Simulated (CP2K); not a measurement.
# A workflow on CH3BCl2 (BCl2Me)

Aim: a structure relaxation (GFN1-xTB), then molecular dynamics (GFN1-xTB) of CH3BCl2 (BCl2Me). 

Program for the calculation: CP2K 2026.2.

1 further run of the same task is left out (set aside as unsound or not needed).

## (1) The system as given

CH3BCl2: 7 atoms, total charge 0, spin state singlet. SMILES: `CB(Cl)Cl`. Geometry: relaxed at GFN2-xTB. The run starts from this shape.

Bond lengths: B1–Cl2 1.720 Å, B1–Cl3 1.718 Å, B1–C4 1.581 Å, C4–H5 1.090 Å, C4–H6 1.087 Å, C4–H7 1.087 Å. Angles: Cl2–B1–Cl3 118.1°, Cl2–B1–C4 120.8°, Cl3–B1–C4 121.1°, B1–C4–H5 110.0°, B1–C4–H6 112.7°, B1–C4–H7 112.3°, H5–C4–H6 106.7°, H5–C4–H7 106.3°, H6–C4–H7 108.5°.

## (2) A geometry optimisation at GFN1-xTB (run 1)

Contents of calc.inp:

```
&GLOBAL
    PROJECT_NAME calc
    RUN_TYPE GEO_OPT
    PRINT_LEVEL LOW
&END GLOBAL
&FORCE_EVAL
    METHOD QS
    &DFT
        CHARGE 0
        MULTIPLICITY 1
        &QS
            METHOD XTB
            EPS_DEFAULT 1.0E-10
            &XTB
                GFN_TYPE 1
                CHECK_ATOMIC_CHARGES F
            &END XTB
        &END QS
        &POISSON
            PERIODIC NONE
            POISSON_SOLVER ANALYTIC
        &END POISSON
        &SCF
            SCF_GUESS ATOMIC
            EPS_SCF 1.0E-07
            MAX_SCF 100
            ADDED_MOS 4
            &DIAGONALIZATION
                ALGORITHM STANDARD
            &END DIAGONALIZATION
            &MIXING
                METHOD BROYDEN_MIXING
                ALPHA 0.3
                NBUFFER 8
            &END MIXING
        &END SCF
        &PRINT
            &MOMENTS
                PERIODIC F
                REFERENCE COM
                MAX_MOMENT 1
            &END MOMENTS
            &MULLIKEN OFF
            &END MULLIKEN
            &HIRSHFELD OFF
            &END HIRSHFELD
        &END PRINT
    &END DFT
    &SUBSYS
        &CELL
            ABC [angstrom] 13.5 13.6 11.6
            PERIODIC NONE
        &END CELL
        &COORD
            B      0.407670     0.714760     0.010450
            Cl     2.127200     0.742520     0.021440
            Cl    -0.425000     2.216380    -0.044730
            C     -0.380800    -0.655270     0.017870
            H     -0.469810    -1.039470    -0.998600
            H     -1.392140    -0.555210     0.403330
            H      0.132870    -1.423710     0.590240
        &END COORD
        &TOPOLOGY
            &CENTER_COORDINATES
            &END CENTER_COORDINATES
        &END TOPOLOGY
    &END SUBSYS
&END FORCE_EVAL
&MOTION
    &GEO_OPT
        OPTIMIZER BFGS
        MAX_ITER 100
        MAX_FORCE 4.5E-04
        RMS_FORCE 3.0E-04
    &END GEO_OPT
    &PRINT
        &TRAJECTORY
            &EACH
                GEO_OPT 1
            &END EACH
        &END TRAJECTORY
        &FORCES ON
            &EACH
                GEO_OPT 1
            &END EACH
        &END FORCES
        &RESTART OFF
        &END RESTART
        &RESTART_HISTORY OFF
        &END RESTART_HISTORY
    &END PRINT
&END MOTION
```

Command:

```bash
OMP_NUM_THREADS=1 cp2k.psmp calc.inp > calc.out
```

Log:

```text
CP2K| version string:                                       CP2K version 2026.2
[...]
 GLOBAL| Method name                                                        CP2K
[...]
 GLOBAL| Run type                                                        GEO_OPT
[...]
                             - Atoms:                                          7
[...]
                             - Spherical basis functions:                     32
[...]
 Number of electrons:                                                         24
[...]
     1 NoMix/Diag. 0.30E+00    0.0     0.35094358       -13.7028829761 -1.37E+01
[...]
  *** SCF run converged in    30 steps ***
[...]
 ENERGY| Total FORCE_EVAL ( QS ) energy [hartree]            -13.727080595887223
[...]
 OPT| Step number                                                              0
[...]
 OPT| Total energy [hartree]                                      -13.7270805959
[...]
 OPT| Step number                                                              3
[...]
 OPT| Total energy [hartree]                                      -13.7282187577
[...]
 OPT| Step number                                                              4
[...]
 OPT| Total energy [hartree]                                      -13.7282189084
[...]
 ***                    GEOMETRY OPTIMIZATION COMPLETED                      ***
[...]
    15 Broy./Diag. 0.30E+00    0.0     0.00000007       -13.7282188136  1.52E-07
  *** SCF run converged in    15 steps ***
[...]
 TB_DIPOLE| Moment [Debye]         -0.77636523      -1.35668871      -0.03170461
 TB_DIPOLE| Derivative [a.u.]       0.00000000       0.00000000       0.00000000
 ENERGY| Total FORCE_EVAL ( QS ) energy [hartree]            -13.728218813556751
[...]
```

Wall time 1.2 s (1 thread of Intel Xeon 6975P-C (Granite Rapids), shared host); peak memory 0.2 GiB.

The path in brief:

| step | energy from the first frame kept (eV) | largest force (eV/Å) |
| --- | --- | --- |
| 1 | 0.0000 | 0.5945 |
| 2 | -0.0085 | 0.0792 |
| 3 | -0.0086 | 0.0122 |
| 4 | -0.0086 | 0.0031 |
| 5 | -0.0086 | 0.0031 |

After the run. Bond lengths: B1–Cl2 1.750 Å, B1–Cl3 1.749 Å, B1–C4 1.563 Å, C4–H5 1.092 Å, C4–H6 1.089 Å, C4–H7 1.089 Å. Angles: Cl2–B1–Cl3 118.7°, Cl2–B1–C4 120.5°, Cl3–B1–C4 120.8°, B1–C4–H5 109.3°, B1–C4–H6 112.1°, B1–C4–H7 111.8°, H5–C4–H6 107.4°, H5–C4–H7 107.0°, H6–C4–H7 109.0°.

## (3) A short trajectory at GFN1-xTB (NVE dynamics) (run 2)

Contents of mol.inp:

```
&GLOBAL
   PROJECT mol
   RUN_TYPE MD
   PRINT_LEVEL LOW
   SEED 4682
&END GLOBAL

&FORCE_EVAL
   METHOD QS
   &DFT
      &QS
         METHOD XTB
         EPS_DEFAULT 1.0E-10
         &XTB
            GFN_TYPE 1
            CHECK_ATOMIC_CHARGES F
         &END XTB
      &END QS
      &POISSON
         PERIODIC NONE
         POISSON_SOLVER ANALYTIC
      &END POISSON
      &SCF
         SCF_GUESS ATOMIC
         EPS_SCF 1.0E-07
         MAX_SCF 100
         ADDED_MOS 4
         &DIAGONALIZATION
            ALGORITHM STANDARD
         &END DIAGONALIZATION
         &MIXING
            METHOD BROYDEN_MIXING
            ALPHA 0.3
            NBUFFER 8
         &END MIXING
      &END SCF
      &PRINT
         &MOMENTS
            PERIODIC F
            REFERENCE COM
            MAX_MOMENT 1
         &END MOMENTS
         &MULLIKEN OFF
         &END MULLIKEN
         &HIRSHFELD OFF
         &END HIRSHFELD
      &END PRINT
   &END DFT
   &SUBSYS
      &CELL
         ABC 13.5 13.6 11.6
         PERIODIC NONE
      &END CELL
      &COORD
         B      6.781876     7.104065     6.013178
         Cl     8.531229     7.123190     6.026780
         Cl     5.926794     8.628628     5.959029
         C      6.002819     5.749383     6.021295
         H      5.918875     5.374104     4.999119
         H      4.992029     5.859525     6.410901
         H      6.523658     4.986758     6.598954
      &END COORD
      &TOPOLOGY
         &CENTER_COORDINATES
         &END CENTER_COORDINATES
      &END TOPOLOGY
   &END SUBSYS
&END FORCE_EVAL

&MOTION
   &MD
      ENSEMBLE NVE
      STEPS 30
      TIMESTEP 1
      TEMPERATURE 800
   &END MD
   &PRINT
      &TRAJECTORY
         &EACH
            MD 1
         &END EACH
      &END TRAJECTORY
      &FORCES ON
         &EACH
            MD 1
         &END EACH
      &END FORCES
      &RESTART OFF
      &END RESTART
      &RESTART_HISTORY OFF
      &END RESTART_HISTORY
   &END PRINT
&END MOTION
```

Command:

```bash
OMP_NUM_THREADS=1 cp2k.psmp mol.inp > mol.out
```

Log:

```text
CP2K| version string:                                       CP2K version 2026.2
[...]
 GLOBAL| Method name                                                        CP2K
[...]
 GLOBAL| Run type                                                             MD
[...]
                             - Atoms:                                          7
[...]
                             - Spherical basis functions:                     32
[...]
 Number of electrons:                                                         24
[...]
     1 NoMix/Diag. 0.30E+00    0.0     0.37104626       -13.7022433228 -1.37E+01
[...]
  *** SCF run converged in    23 steps ***
[...]
 ENERGY| Total FORCE_EVAL ( QS ) energy [hartree]            -13.728219152021195
[...]
 MD| Step number                                                               1
[...]
    24 Broy./Diag. 0.30E+00    0.0     0.00000001       -13.7177643066  3.91E-09
  *** SCF run converged in    24 steps ***
[...]
 TB_DIPOLE| Moment [Debye]         -1.97412362      -0.85989651      -0.17432420
 TB_DIPOLE| Derivative [a.u.]       0.00012540       0.00002993      -0.00009726
 ENERGY| Total FORCE_EVAL ( QS ) energy [hartree]            -13.717764290572148
[...]
 MD| Temperature [K]                             364.497593           486.071409
[...]
```

Run time: 2.3 s. Hardware: 1 thread of Intel Xeon 6975P-C (Granite Rapids), shared host; peak memory 0.19 GiB.

The path in brief:

| step | potential energy change (eV) | largest force (eV/Å) | temperature (K) |
| --- | --- | --- | --- |
| 0 | 0.0000 | 0.0031 | 800 |
| 2 | 0.0587 | 1.3516 | 711 |
| 4 | 0.1705 | 2.7108 | 539 |
| 6 | 0.2821 | 3.7742 | 368 |
| 8 | 0.3327 | 4.2020 | 291 |
| 10 | 0.2770 | 3.8406 | 375 |
| 12 | 0.2054 | 2.8746 | 485 |
| 14 | 0.1567 | 1.7565 | 560 |
| 16 | 0.1334 | 1.2535 | 595 |
| 18 | 0.1657 | 1.7272 | 547 |
| 20 | 0.1853 | 2.2795 | 517 |
| 22 | 0.1884 | 2.5542 | 511 |
| 24 | 0.2107 | 2.6002 | 478 |
| 26 | 0.2292 | 2.5842 | 448 |
| 28 | 0.2655 | 2.5977 | 393 |
| 30 | 0.2845 | 2.5606 | 364 |

## (4) What came out

```
                                                  quantity         value
                  run 1, GFN1-xTB: total energy at the end  -13.72822 Eh
run 1, GFN1-xTB: dipole moment (from atomic charges alone)        1.56 D
                        run 1, GFN1-xTB: dispersion energy  -6.17 kJ/mol
       run 2, GFN1-xTB: potential energy of the last frame  -13.71776 Eh
```

**Reading.** The dipole (run 1, GFN1-xTB) comes from point charges on the atoms alone, without atomic dipoles, so it is partial. The optimisation (run 1, GFN1-xTB) took 4 steps and changed the energy by -0.031 eV. The run spans only 30 fs, so it is not equilibrated: the temperature averages 488 K over its second half, against 800 K at the start, as kinetic energy flows into the vibrations of a start near a minimum.
